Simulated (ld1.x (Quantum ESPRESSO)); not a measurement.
# An ultrasoft potential for selenium, from input to tests

Do these settings give a usable potential? It is generated, then checked for transferability, scattering, ghosts and hardness.

Method: ld1.x (Quantum ESPRESSO) 7.5, PBEsol, scalar-relativistic.

### 1 Settings

Typed settings, in words:

```
element                 : selenium (Se, Z = 34)
type                    : ultrasoft
frozen core             : [Ar]
valence charge          : 16
reference configuration : 3d10 4s2 4p4
partial waves           : 4s (bound): rcut 1.30, rcutus 1.45 bohr; 4s channel at -0.95 Ry: rcut 1.30, rcutus 1.45 bohr; 4p (bound): rcut 1.20, rcutus 1.60 bohr; 4p channel at 0.05 Ry: rcut 1.20, rcutus 1.60 bohr; 3d (bound): rcut 0.65, rcutus 0.80 bohr; 3d channel at -1.9 Ry: rcut 0.65, rcutus 0.80 bohr
local potential         : all-electron potential smoothed inside 1.30 bohr (lloc = -1)
core correction         : Bessel-smoothed model core, default radius (core density twice the valence density)
augmentation charge     : PSQ, radius 0.60 bohr
```

An earlier all-electron run gives the scale for the radii.

All-electron outer shells of the reference configuration (PBEsol, scalar-relativistic, ld1.x):

| shell | level (eV) | outermost node (bohr) | outermost maximum (bohr) |
| --- | --- | --- | --- |
| 3s | -213.09 | 0.24 | 0.50 |
| 3p | -152.76 | 0.21 | 0.50 |
| 3d | -53.12 | – | 0.45 |
| 4s | -17.29 | 0.70 | 1.51 |
| 4p | -6.51 | 0.74 | 1.80 |

### 2 The generation run

Se.in reads:

```
 &input
   title='Se', zed=34., rel=1, dft='PBESOL', iswitch=3,
   config='[Ar] 3d10 4s2 4p4',
   nld=3, rlderiv=1.75, eminld=-6.0, emaxld=5.0, deld=0.02
 /
 &inputp
   pseudotype=3, tm=.true., lloc=-1, rcloc=1.30,
   nlcc=.true., new_core_ps=.true.,
   which_augfun='PSQ', rmatch_augfun=0.60,
   file_pseudopw='Se.UPF', file_wfcaegen='ae.wfc', file_wfcncgen='nc.wfc', file_beta='beta', file_chi='chi', file_wfcusgen='us.wfc'
 /
6
4S  1  0   2.00   0.00  1.30  1.45  0.0
4S  1  0   0.00  -0.95  1.30  1.45  0.0
4P  2  1   4.00   0.00  1.20  1.60  0.0
4P  2  1   0.00   0.05  1.20  1.60  0.0
3D  3  2  10.00   0.00  0.65  0.80  0.0
3D  3  2   0.00  -1.90  0.65  0.80  0.0
 &test
   configts(1)='3d10 4s2 4p4'
 /
```

On the command line:

```console
$ ld1.x < Se.in > Se.out
```

The output, Se.out (without the banner and most projector matrices):

```text
     Program LD1 v.7.5
     --------------------------- All-electron run ----------------------------

     Se
     scalar relativistic calculation

     atomic number is 34.00
     dft =PBESOL   lsd =0 sic =0 latt =0  beta=0.20 tr2=1.0E-14
     Exchange-correlation= PBESOL
                           (   1   4  10   8   0   0   0)
     mesh =1211 r(mesh) =  99.34906 a.u. xmin = -7.00 dx = 0.01250
     1 Ry =  13.60569312 eV, c = 137.03599908

     n l     nl                  e(Ry)          e(Ha)          e(eV)
     1 0     1S 1( 2.00)      -918.3905      -459.1953    -12495.3394
     2 0     2S 1( 2.00)      -118.0358       -59.0179     -1605.9587
     2 1     2P 1( 6.00)      -103.8487       -51.9243     -1412.9329
     3 0     3S 1( 2.00)       -15.6618        -7.8309      -213.0903
     3 1     3P 1( 6.00)       -11.2273        -5.6137      -152.7552
     3 2     3D 1(10.00)        -3.9042        -1.9521       -53.1197
     4 0     4S 1( 2.00)        -1.2709        -0.6355       -17.2916
     4 1     4P 1( 4.00)        -0.4785        -0.2392        -6.5101

     final scf error:  7.0E-15 reached in  37 iterations

     Etot =   -4856.606378 Ry,   -2428.303189 Ha,  -66077.495998 eV

     Ekin =    4955.356302 Ry,    2477.678151 Ha,   67421.057163 eV
     Encl =  -11711.959396 Ry,   -5855.979698 Ha, -159349.325415 eV
     Eh   =    2072.227662 Ry,    1036.113831 Ha,   28194.093646 eV
     Exc  =    -172.230946 Ry,     -86.115473 Ha,   -2343.321391 eV

     normalization and overlap integrals

     s(1S/1S) =  1.000000  <r> =   0.0441  <r2> =    0.0026  r(max) =   0.0287
     s(2S/2S) =  1.000000  <r> =   0.1961  <r2> =    0.0453  r(max) =   0.1651
     s(2P/2P) =  1.000000  <r> =   0.1712  <r2> =    0.0359  r(max) =   0.1318
     s(3S/3S) =  1.000000  <r> =   0.5745  <r2> =    0.3801  r(max) =   0.5021
     s(3P/3P) =  1.000000  <r> =   0.5899  <r2> =    0.4084  r(max) =   0.5021
     s(3D/3D) =  1.000000  <r> =   0.6308  <r2> =    0.4982  r(max) =   0.4544
     s(4S/4S) =  1.000000  <r> =   1.7946  <r2> =    3.7050  r(max) =   1.5085
     s(4P/4P) =  1.000000  <r> =   2.2971  <r2> =    6.2421  r(max) =   1.7970

     ------------------------ End of All-electron run ------------------------

     --------------------- Generating US pseudopotential ---------------------

      Generating local potential from pseudized AE potential:
      Matching radius rcloc =   1.3000

      Local pseudo, rcloc= 1.315 Estimated cut-off energy=    14.16 Ry

      Computing core charge for nlcc:

       r > 0.26 : true rho core
      Core charge pseudized with two Bessel functions
      Integrated core pseudo-charge :  15.37
      Wfc-us  4S rcutus= 1.453  Estimated cut-off energy=    20.73 Ry
      Wfc-us  4S rcutus= 1.453  Estimated cut-off energy=    21.15 Ry
      Wfc-us  4P rcutus= 1.606  Estimated cut-off energy=    28.36 Ry
      Wfc-us  4P rcutus= 1.606  Estimated cut-off energy=    29.09 Ry
      Wfc-us  3D rcutus= 0.797  Estimated cut-off energy=   182.25 Ry
      Wfc-us  3D rcutus= 0.797  Estimated cut-off energy=   195.19 Ry

     Q pseudized with Bessel functions
     Expected ecutrho=    1117.7358 due to l1=  2   l2=  2

     ------------------- End of pseudopotential generation -------------------

     [... the all-electron block is printed once more ...]


     Computing logarithmic derivative in   1.74178
     Computing logarithmic derivative in   1.74178
     Computing the partial wave expansion
     R is outside the sphere for l=    0 j= 0.00
     R is outside the sphere for l=    0 j= 0.00
     R is outside the sphere for l=    1 j= 0.00
     R is outside the sphere for l=    1 j= 0.00
     R is outside the sphere for l=    2 j= 0.00
     R is outside the sphere for l=    2 j= 0.00

     ---------------------- Testing the pseudopotential ----------------------

     Se
     scalar relativistic calculation

     atomic number is 34.00   valence charge is 16.00
     dft =PBESOL   lsd =0 sic =0 latt =0  beta=0.20 tr2=1.0E-14
     mesh =1211 r(mesh) =  99.34906 xmin = -7.00 dx = 0.01250

     n l     nl             e AE (Ry)        e PS (Ry)    De AE-PS (Ry)
     3 2     3D   1(10.00)       -3.90422       -3.90423        0.00000
     1 0     4S   1( 2.00)       -1.27091       -1.27092        0.00001
     2 1     4P   1( 4.00)       -0.47848       -0.47849        0.00000

     eps = 8.2E-15  iter =  4

     Etot =   -4856.606378 Ry,   -2428.303189 Ha,  -66077.495998 eV
     Etotps =  -342.714391 Ry,    -171.357195 Ha,   -4662.866832 eV

     Ekin =     177.054686 Ry,      88.527343 Ha,    2408.951720 eV
     Encl =    -567.741495 Ry,    -283.870747 Ha,   -7724.516553 eV
     Ehrt =     229.003097 Ry,     114.501548 Ha,    3115.745862 eV
     Ecxc =    -116.850342 Ry,     -58.425171 Ha,   -1589.829888 eV
     (Ecc =     -74.951182 Ry,     -37.475591 Ha,   -1019.762783 eV)
     Epseu=     -64.180337 Ry,     -32.090169 Ha,    -873.217973 eV

     ---------------------- End of pseudopotential test ----------------------
```

Wall time 1.9 s (1 thread of Neoverse-V1, shared host). (Generation and the later configuration tests together.)

All-electron and pseudo partial waves u(r) = r·R(r), from the program's wave files:

```
r (bohr)   3d AE   3d PS
   0.080  0.1344  0.0140
   0.160  0.5096  0.1024
   0.240  0.8770  0.2974
   0.320  1.1201  0.5704
   0.400  1.2328  0.8475
   0.480  1.2462  1.0492
   0.560  1.1964  1.1312
   0.640  1.1114  1.1025
   0.720  1.0101  1.0108
   0.800  0.9042  0.9042
   0.880  0.8006  0.8006
   0.960  0.7032  0.7032
   1.040  0.6139  0.6139
   1.120  0.5336  0.5336
   1.200  0.4623  0.4623
   1.280  0.3994  0.3994
   1.360  0.3444  0.3444
   1.440  0.2964  0.2964
   1.520  0.2548  0.2548
   1.600  0.2188  0.2188
   1.680  0.1876  0.1876
   1.760  0.1607  0.1607
   1.840  0.1376  0.1376
   1.920  0.1177  0.1177
   2.000  0.1007  0.1007
   2.080  0.0861  0.0861
```

### 3 Configuration tests

Se.test.in reads:

```
 &input
   title='Se', zed=34., rel=1, dft='PBESOL', iswitch=2,
   config='[Ar] 3d10 4s2 4p4'
 /
 &test
   file_pseudo='Se.UPF', nconf=8,
   configts(1)='3d10 4s2 4p4',
   configts(2)='3d10 4s2 4p3',
   configts(3)='3d10 4s2 4p2',
   configts(4)='3d10 4s2 4p1',
   configts(5)='3d9 4s2 4p4',
   configts(6)='3d9 4s2 4p5',
   configts(7)='3d10 4s1 4p5',
   configts(8)='3d10 4s0 4p6'
 /
```

On the command line:

```console
$ ld1.x < Se.test.in > Se.test.out
```

Se.test.out, the pseudopotential blocks, each with the warnings that came before it:

```text
     ---------------------- Testing the pseudopotential ----------------------

     Se
     scalar relativistic calculation

     atomic number is 34.00   valence charge is 16.00
     dft =PBESOL   lsd =0 sic =0 latt =0  beta=0.20 tr2=1.0E-14
     mesh =1211 r(mesh) =  99.34906 xmin = -7.00 dx = 0.01250

     n l     nl             e AE (Ry)        e PS (Ry)    De AE-PS (Ry)
     3 2     3D   1(10.00)       -3.90422       -3.90423        0.00000
     1 0     4S   1( 2.00)       -1.27091       -1.27092        0.00001
     2 1     4P   1( 4.00)       -0.47848       -0.47849        0.00000

     eps = 8.2E-15  iter =  4

     Etot =   -4856.606378 Ry,   -2428.303189 Ha,  -66077.495998 eV
     Etotps =  -342.714391 Ry,    -171.357195 Ha,   -4662.866832 eV

     Ekin =     177.054686 Ry,      88.527343 Ha,    2408.951720 eV
     Encl =    -567.741495 Ry,    -283.870747 Ha,   -7724.516553 eV
     Ehrt =     229.003097 Ry,     114.501548 Ha,    3115.745862 eV
     Ecxc =    -116.850342 Ry,     -58.425171 Ha,   -1589.829888 eV
     (Ecc =     -74.951182 Ry,     -37.475591 Ha,   -1019.762783 eV)
     Epseu=     -64.180337 Ry,     -32.090169 Ha,    -873.217973 eV

     ---------------------- End of pseudopotential test ----------------------

     ---------------------- Testing the pseudopotential ----------------------

     Se
     [...]
     n l     nl             e AE (Ry)        e PS (Ry)    De AE-PS (Ry)
     3 2     3D   1(10.00)       -4.67523       -4.67768        0.00244
     1 0     4S   1( 2.00)       -1.97535       -1.97561        0.00026
     2 1     4P   1( 3.00)       -1.13318       -1.13393        0.00074

     eps = 2.0E-15  iter = 11

     Etot =   -4855.808946 Ry,   -2427.904473 Ha,  -66066.646386 eV
     Etotps =  -341.916519 Ry,    -170.958259 Ha,   -4652.011231 eV
     dEtot_ae =       0.797432 Ry
     dEtot_ps =       0.797872 Ry,   Delta E=      -0.000440 Ry

     [...]
     ---------------------- End of pseudopotential test ----------------------

     Warning: n=3, l=2 expected 0 nodes, found 1
     ---------------------- Testing the pseudopotential ----------------------

     Se
     [...]
     n l     nl             e AE (Ry)        e PS (Ry)    De AE-PS (Ry)
     3 2     3D   1(10.00)       -5.57281       -5.57971        0.00690  !
     1 0     4S   1( 2.00)       -2.76859       -2.76968        0.00109
     2 1     4P   1( 2.00)       -1.87353       -1.87593        0.00240

     eps = 4.5E-15  iter = 13

     Etot =   -4854.311980 Ry,   -2427.155990 Ha,  -66046.279128 eV
     Etotps =  -340.417815 Ry,    -170.208907 Ha,   -4631.620323 eV
     dEtot_ae =       2.294398 Ry
     dEtot_ps =       2.296576 Ry,   Delta E=      -0.002178 Ry

     [...]
     ---------------------- End of pseudopotential test ----------------------

     ---------------------- Testing the pseudopotential ----------------------

     Se
     [...]
     n l     nl             e AE (Ry)        e PS (Ry)    De AE-PS (Ry)
     3 2     3D   1(10.00)       -6.57481       -6.58774        0.01293  !
     1 0     4S   1( 2.00)       -3.62854       -3.63088        0.00234
     2 1     4P   1( 1.00)       -2.67908       -2.68398        0.00490

     eps = 3.4E-15  iter = 14

     Etot =   -4852.040763 Ry,   -2426.020381 Ha,  -66015.377641 eV
     Etotps =  -338.142633 Ry,    -169.071316 Ha,   -4600.664890 eV
     dEtot_ae =       4.565615 Ry
     dEtot_ps =       4.571758 Ry,   Delta E=      -0.006143 Ry

     [...]
     ---------------------- End of pseudopotential test ----------------------

     ---------------------- Testing the pseudopotential ----------------------

     Se
     [...]
     n l     nl             e AE (Ry)        e PS (Ry)    De AE-PS (Ry)
     3 2     3D   1( 9.00)       -5.56116       -5.61469        0.05354  !
     1 0     4S   1( 2.00)       -2.17689       -2.18118        0.00429
     2 1     4P   1( 4.00)       -1.26855       -1.27281        0.00426

     eps = 4.3E-15  iter = 20

     Etot =   -4851.896025 Ry,   -2425.948012 Ha,  -66013.408376 eV
     Etotps =  -337.977390 Ry,    -168.988695 Ha,   -4598.416644 eV
     dEtot_ae =       4.710353 Ry
     dEtot_ps =       4.737001 Ry,   Delta E=      -0.026648 Ry

     [...]
     ---------------------- End of pseudopotential test ----------------------

     ---------------------- Testing the pseudopotential ----------------------

     Se
     [...]
     n l     nl             e AE (Ry)        e PS (Ry)    De AE-PS (Ry)
     3 2     3D   1( 9.00)       -4.75091       -4.79843        0.04752  !
     1 0     4S   1( 2.00)       -1.43493       -1.43717        0.00225
     2 1     4P   1( 5.00)       -0.57243       -0.57440        0.00197

     eps = 2.6E-15  iter = 19

     Etot =   -4852.808566 Ry,   -2426.404283 Ha,  -66025.824135 eV
     Etotps =  -338.893154 Ry,    -169.446577 Ha,   -4610.876260 eV
     dEtot_ae =       3.797812 Ry
     dEtot_ps =       3.821237 Ry,   Delta E=      -0.023425 Ry

     [...]
     ---------------------- End of pseudopotential test ----------------------

     ---------------------- Testing the pseudopotential ----------------------

     Se
     [...]
     n l     nl             e AE (Ry)        e PS (Ry)    De AE-PS (Ry)
     3 2     3D   1(10.00)       -4.02104       -4.02066       -0.00038
     1 0     4S   1( 1.00)       -1.33172       -1.33175        0.00003
     2 1     4P   1( 5.00)       -0.52374       -0.52343       -0.00030

     eps = 3.1E-15  iter = 11

     Etot =   -4855.806121 Ry,   -2427.903061 Ha,  -66066.607952 eV
     Etotps =  -341.913906 Ry,    -170.956953 Ha,   -4651.975680 eV
     dEtot_ae =       0.800257 Ry
     dEtot_ps =       0.800485 Ry,   Delta E=      -0.000228 Ry

     [...]
     ---------------------- End of pseudopotential test ----------------------

     ---------------------- Testing the pseudopotential ----------------------

     Se
     [...]
     n l     nl             e AE (Ry)        e PS (Ry)    De AE-PS (Ry)
     3 2     3D   1(10.00)       -4.13259       -4.13180       -0.00079
     1 0     4S   1( 0.00)       -1.38847       -1.38849        0.00003
     2 1     4P   1( 6.00)       -0.56610       -0.56554       -0.00056

     eps = 1.6E-15  iter = 12

     Etot =   -4854.990904 Ry,   -2427.495452 Ha,  -66055.516356 eV
     Etotps =  -341.098186 Ry,    -170.549093 Ha,   -4640.877250 eV
     dEtot_ae =       1.615474 Ry
     dEtot_ps =       1.616204 Ry,   Delta E=      -0.000731 Ry

     [...]
     ---------------------- End of pseudopotential test ----------------------
```

Energies count from the reference configuration 3d10 4s2 4p4; the error is all-electron less pseudo. A star marks tests that logged a warning.

```csv
valence configuration,charge,ΔE all-electron (eV),error AE − PS (meV)
3d10 4s2 4p3,+1,10.850,-6.0
3d10 4s2 4p2 *,+2,31.217,-30
3d10 4s2 4p1,+3,62.118,-84
3d9 4s2 4p4,+1,64.088,-363
3d9 4s2 4p5,0,51.672,-319
3d10 4s1 4p5,0,10.888,-3.1
3d10 4s0 4p6,0,21.980,-9.9
```

### 4 Logarithmic derivatives

Taken from the files of the generation run. The phase is arctan(r·u′/u) with u = r·R, unwrapped, with energies in Ry. A pole is an energy at which the radial function vanishes at the test radius. The pseudo phase is shifted by a multiple of π to meet the all-electron one at the reference energy. Levels narrower than the energy grid can be missing from the poles. The last column is the largest difference on the grid between −1 and +1 Ry.

| channel | radius (bohr) | reference (Ry) | poles AE | poles PS | window around the reference with phases within 0.05 rad (Ry) | largest difference near zero (rad) |
| --- | --- | --- | --- | --- | --- | --- |
| s | 1.74 | -1.27 | 2.75 | 1.30, 2.86 | below 1.3 | 0.004 |
| p | 1.74 | -0.48 | 4.62 | 4.49 | the whole range | 0.000 |
| d | 1.74 | -3.90 | -3.79 | -3.79 | the whole range | 0.000 |

Phases (rad) along the scan:

```
E (Ry)    s AE    s PS    p AE    p PS
 -6.00   1.259   1.258   1.301   1.299
 -5.48   1.232   1.232   1.284   1.282
 -4.96   1.199   1.198   1.263   1.262
 -4.44   1.154   1.154   1.239   1.238
 -3.92   1.093   1.092   1.208   1.207
 -3.40   1.002   1.002   1.168   1.168
 -2.88   0.857   0.857   1.115   1.115
 -2.36   0.603   0.603   1.040   1.040
 -1.84   0.147   0.147   0.928   0.928
 -1.32  -0.460  -0.460   0.747   0.747
 -0.80  -0.910  -0.910   0.433   0.433
 -0.28  -1.160  -1.160  -0.070  -0.070
  0.24  -1.304  -1.306  -0.608  -0.608
  0.76  -1.396  -1.400  -0.968  -0.968
  1.28  -1.459  -1.525  -1.175  -1.176
  1.80  -1.507  -4.638  -1.302  -1.303
  2.32  -1.545  -4.679  -1.386  -1.387
  2.84  -1.576  -4.711  -1.446  -1.448
  3.36  -1.603  -4.739  -1.492  -1.495
  3.88  -1.628  -4.763  -1.528  -1.533
  4.40  -1.651  -4.786  -1.559  -1.565
  4.92  -1.674  -4.808  -1.586  -1.595
```

### 5 Plane-wave convergence, by spherical Bessel functions

This step uses the generator's waves and projectors in a separate script. Basis: spherical Bessel functions vanishing at 20 bohr, q² up to the cutoff; potential fixed at the reference.

All-electron valence levels (Ry): 4s -1.2709, 4p -0.4785, 3d -3.9042. The lowest levels of each channel (Ry) by cutoff; the last column sums, over occupied levels, occupation times the distance from the level at 400 Ry. A positive value at high cutoff is not a bound level.

```
cutoff (Ry)     s #1     p #1     d #1    f #1  Σ f·Δε (mRy)
          8  -1.2324  -0.4751   0.0662  0.1161       39794.3
         25  -1.2704  -0.4784   0.0309  0.1161       39352.5
         50  -1.2709  -0.4785  -1.0657  0.1161       28385.5
        100  -1.2709  -0.4785  -3.5297  0.1161        3745.6
        180  -1.2710  -0.4785  -3.9015  0.1161          27.3
        260  -1.2710  -0.4785  -3.9036  0.1161           6.4
        400  -1.2710  -0.4785  -3.9042  0.1161           0.0
```

The sum stays within 10 mRy from 260 Ry and within 1 mRy only somewhere over 300 Ry. The sum leaves out empty levels, which can need more. Ghost test: no level below the all-electron spectrum of its channel (s, p, d, f tested).

### 6 Results

| quantity | value |
| --- | --- |
| cutoffs for 10 and 1 mRy, occupied levels | 260 Ry and over 300 Ry |
| bound ghosts | none found |
| largest test error (AE − PS) | -363 meV, for 3d9 4s2 4p4 |
| largest phase difference near zero energy, channels read | 0.004 rad |
| lowest eigenvalue of the overlap (Bessel basis) | 0.445 (s) |
| density cutoff estimated by the generator | 1118 Ry |

**Reading.** The worst unpolarised test, 3d9 4s2 4p4, is off by 363 meV on 64.1 eV; by total energies transferability rates as poor. That test lies far up in energy; among those under 40 eV, nearer to bonding, the largest error is 30 meV. It counts as very hard, with 260 Ry needed at the looser tolerance. The tighter tolerance needs over 300 Ry, and converged work needs a cutoff nearer that. The slowest occupied level is 3d: taken alone it needs 260 Ry to come within 1 mRy, against 21 Ry for 4s. It is free of bound ghosts as far as tested. Near zero energy the phases of the channels with partial waves agree within 0.004 rad. The pseudo curves have a pole with no partner nearby in the atom's: s at 1.30 Ry. At positive energy that is a spurious or a displaced resonance. All of this concerns the isolated atom, not yet a solid.
